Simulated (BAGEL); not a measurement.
# GaH3 (SMILES [GaH3]): NEVPT2(6,7)/def2-TZVPPD (density fitting with cc-pvqz-jkfit)

Aim: the vertical singlet–triplet gap of GaH3 at NEVPT2(6,7)/def2-TZVPPD (density fitting with cc-pvqz-jkfit), from 2 runs. 

The calculation is run with BAGEL 1.2.2.

4 further runs of the same task are left out: 4 set aside as unsound or not needed. Runs told in other sessions of the task aren't counted.

**1. The structure to begin with**

GaH3: 4 atoms, total charge 0, spin state singlet. SMILES: `[GaH3]`. The coordinates come from a PBE0-D4/def2-TZVP relaxation.

Bond lengths: Ga1–H2 1.568 Å, Ga1–H3 1.568 Å, Ga1–H4 1.568 Å. Angles: H2–Ga1–H3 120.0°, H2–Ga1–H4 120.0°, H3–Ga1–H4 120.0°.

**2. The energy at NEVPT2(6,7)/def2-TZVPPD (density fitting with cc-pvqz-jkfit)**

The input, job.json:

```json
{ "bagel": [

{
  "title": "molecule",
  "basis": "def2-tzvppd.json",
  "df_basis": "cc-pvqz-jkfit",
  "angstrom": "true",
  "geometry": [
    { "atom": "Ga", "xyz": [       0.013400,      -0.014900,      -0.004600 ] },
    { "atom": "H", "xyz": [       1.252400,       0.343800,       0.887700 ] },
    { "atom": "H", "xyz": [      -0.552100,      -1.477800,      -0.009700 ] },
    { "atom": "H", "xyz": [      -0.658400,       1.088700,      -0.893700 ] }
  ]
},

{
  "title": "hf"
},

{
  "title": "nevpt2",
  "nstate": 1,
  "nact": 7,
  "nclosed": 14,
  "maxiter": 200,
  "natocc": "true",
  "ncore": 9
},

{
  "title": "print",
  "file": "orbitals.molden",
  "orbitals": "true"
}

]}
```

The basis set def2-TZVPPD is read from a file made from the Basis Set Exchange's data (not shown).

The run is started by

```sh
$ BAGEL_NUM_THREADS=1 BAGEL job.json > job.out
```

Output:

```text
* using 1 threads per process

  ===============================================================
  ===============================================================

  *** Geometry ***

  { "atom" : "Ga", "xyz" : [      0.025322,     -0.028157,     -0.008693 ] },
  { "atom" : "H", "xyz" : [      2.366693,      0.649688,      1.677510 ] },
  { "atom" : "H", "xyz" : [     -1.043318,     -2.792637,     -0.018330 ] },
  { "atom" : "H", "xyz" : [     -1.244196,      2.057345,     -1.688848 ] },

  Number of auxiliary basis functions:      371

  Since a DF basis is specified, we compute 2- and 3-index integrals:
    o Being stored without compression. Storage requirement is 0.033 GB

  Number of basis functions:      105
  Number of electrons      :       34

    * METHOD: MOLECULE                             0.18

  *** RHF ***

  === Nuclear Repulsion ===
    31.9625584112

[... 8 lines left out ...]
    * SCF iteration converged.
[... 1 line left out ...]
    * Permanent dipole moment:
[... 23 lines left out ...]
    * Second-order optimization converged. *

     guess   0:   closed 111....              open .......

  === FCI iteration ===

      0  0     -1924.96352305     7.26e-03      0.00
      1  0     -1925.01178952     1.70e-03      0.00
      2  0     -1925.01338338     3.29e-04      0.00
[... 9 lines of this table left out ...]
     12  0 *   -1925.01344162     7.30e-11      0.00

     * ci vector, state   0, <S^2> = 0.0000
       222....     0.9806688823
       2.22...    -0.0644235175
       22....2    -0.0629292270
       22.2...    -0.0557708665
       22...2.    -0.0543253324

  === DF-NEVPT2 calculation ===

    * 3-index integral transformation done
    * assembly done

      NEVPT2 correlation energy:   -0.1970344131      0.24

          (+0)     -0.1134098414
          (+0)'    -0.0076816800
          (+1)     -0.0090763897
          (+1)'    -0.0007652652
          (+2)     -0.0003103573
          (-1)     -0.0193802851
          (-1)'    -0.0084274157
          (-2)     -0.0379831787

      NEVPT2 total energy:       -1925.2104760325

    * METHOD: NEVPT2                               9.68

    * METHOD: PRINT                                0.03

  ===============================================================
```

Run time: 11 s. Hardware: 1 thread of Arm Neoverse V1, shared host; peak memory 0.23 GiB.

**3. The triplet**

The input, input.json:

```json
{ "bagel" : [

{
  "title" : "molecule",
  "basis" : "def2-tzvppd.json",
  "df_basis" : "cc-pvqz-jkfit",
  "angstrom" : true,
  "geometry" : [
    { "atom" : "Ga", "xyz" : [       0.013400,      -0.014900,      -0.004600 ] },
    { "atom" : "H", "xyz" : [       1.252400,       0.343800,       0.887700 ] },
    { "atom" : "H", "xyz" : [      -0.552100,      -1.477800,      -0.009700 ] },
    { "atom" : "H", "xyz" : [      -0.658400,       1.088700,      -0.893700 ] }
  ]
},

{
  "title" : "hf"
},

{
  "title" : "casscf",
  "nstate" : 1,
  "nact" : 7,
  "nclosed" : 14,
  "nspin" : 2,
  "maxiter" : 200,
  "natocc" : true
},

{
  "title" : "nevpt2",
  "nstate" : 1,
  "nact" : 7,
  "nclosed" : 14,
  "nspin" : 2,
  "maxiter" : 200,
  "natocc" : true,
  "ncore" : 9
},

{
  "title" : "print",
  "file" : "orbitals.molden",
  "orbitals" : true
}

]}
```

The basis set def2-TZVPPD is read from a file made from the Basis Set Exchange's data (not shown).

The run is started by

```sh
$ BAGEL_NUM_THREADS=1 BAGEL input.json > input.out
```

Output:

```text
* using 1 threads per process

  ===============================================================
  ===============================================================

  *** Geometry ***

  { "atom" : "Ga", "xyz" : [      0.025322,     -0.028157,     -0.008693 ] },
  { "atom" : "H", "xyz" : [      2.366693,      0.649688,      1.677510 ] },
  { "atom" : "H", "xyz" : [     -1.043318,     -2.792637,     -0.018330 ] },
  { "atom" : "H", "xyz" : [     -1.244196,      2.057345,     -1.688848 ] },

  Number of auxiliary basis functions:      371

  Since a DF basis is specified, we compute 2- and 3-index integrals:
    o Being stored without compression. Storage requirement is 0.033 GB

  Number of basis functions:      105
  Number of electrons      :       34

    * METHOD: MOLECULE                             0.18

  *** RHF ***

  === Nuclear Repulsion ===
    31.9625584112

[... 8 lines left out ...]
    * SCF iteration converged.
[... 1 line left out ...]
    * Permanent dipole moment:
[... 22 lines left out ...]
    * Second-order optimization converged. *
[... 8 lines left out ...]
[... 16 lines of this table left out ...]
     19  0 *   -1924.82579787     6.73e-11      0.00

     * ci vector, state   0, <S^2> = 2.0000
       22aa...     0.9680932715
       2.2aa..    -0.0971362006
       2.aa2..    -0.0916692442
       a2ba..a     0.0701175648
       a2baa..    -0.0699886651
       a2aba..    -0.0668469935
       ab2a.a.    -0.0562640237
       2.aa.2.    -0.0529406203

    * METHOD: CASSCF                              28.46

    * freezing 9 orbitals

  === DF-NEVPT2 calculation ===

    * 3-index integral transformation done
    * assembly done

      NEVPT2 correlation energy:   -0.2061659964      0.24

          (+0)     -0.1082307399
          (+0)'    -0.0100645268
          (+1)     -0.0151472993
          (+1)'    -0.0012822643
          (+2)     -0.0006545365
          (-1)     -0.0203131248
          (-1)'    -0.0218505484
          (-2)     -0.0286229563

      NEVPT2 total energy:       -1925.0319638658

    * METHOD: NEVPT2                               1.98

    * METHOD: PRINT                                0.03

  ===============================================================
```

Wall time 32 s (1 thread of Arm Neoverse V1, shared host); peak memory 0.23 GiB.

**4. Summary of results**

Level: NEVPT2(6,7)/def2-TZVPPD (density fitting with cc-pvqz-jkfit), 9 core orbitals frozen.

```
                                        quantity           value
                           singlet: total energy  -1925.21048 Eh
                           triplet: total energy  -1925.03196 Eh
vertical energy of the triplet above the singlet        4.858 eV
```

At this shape the triplet lies 4.86 eV (469 kJ/mol) above the singlet.
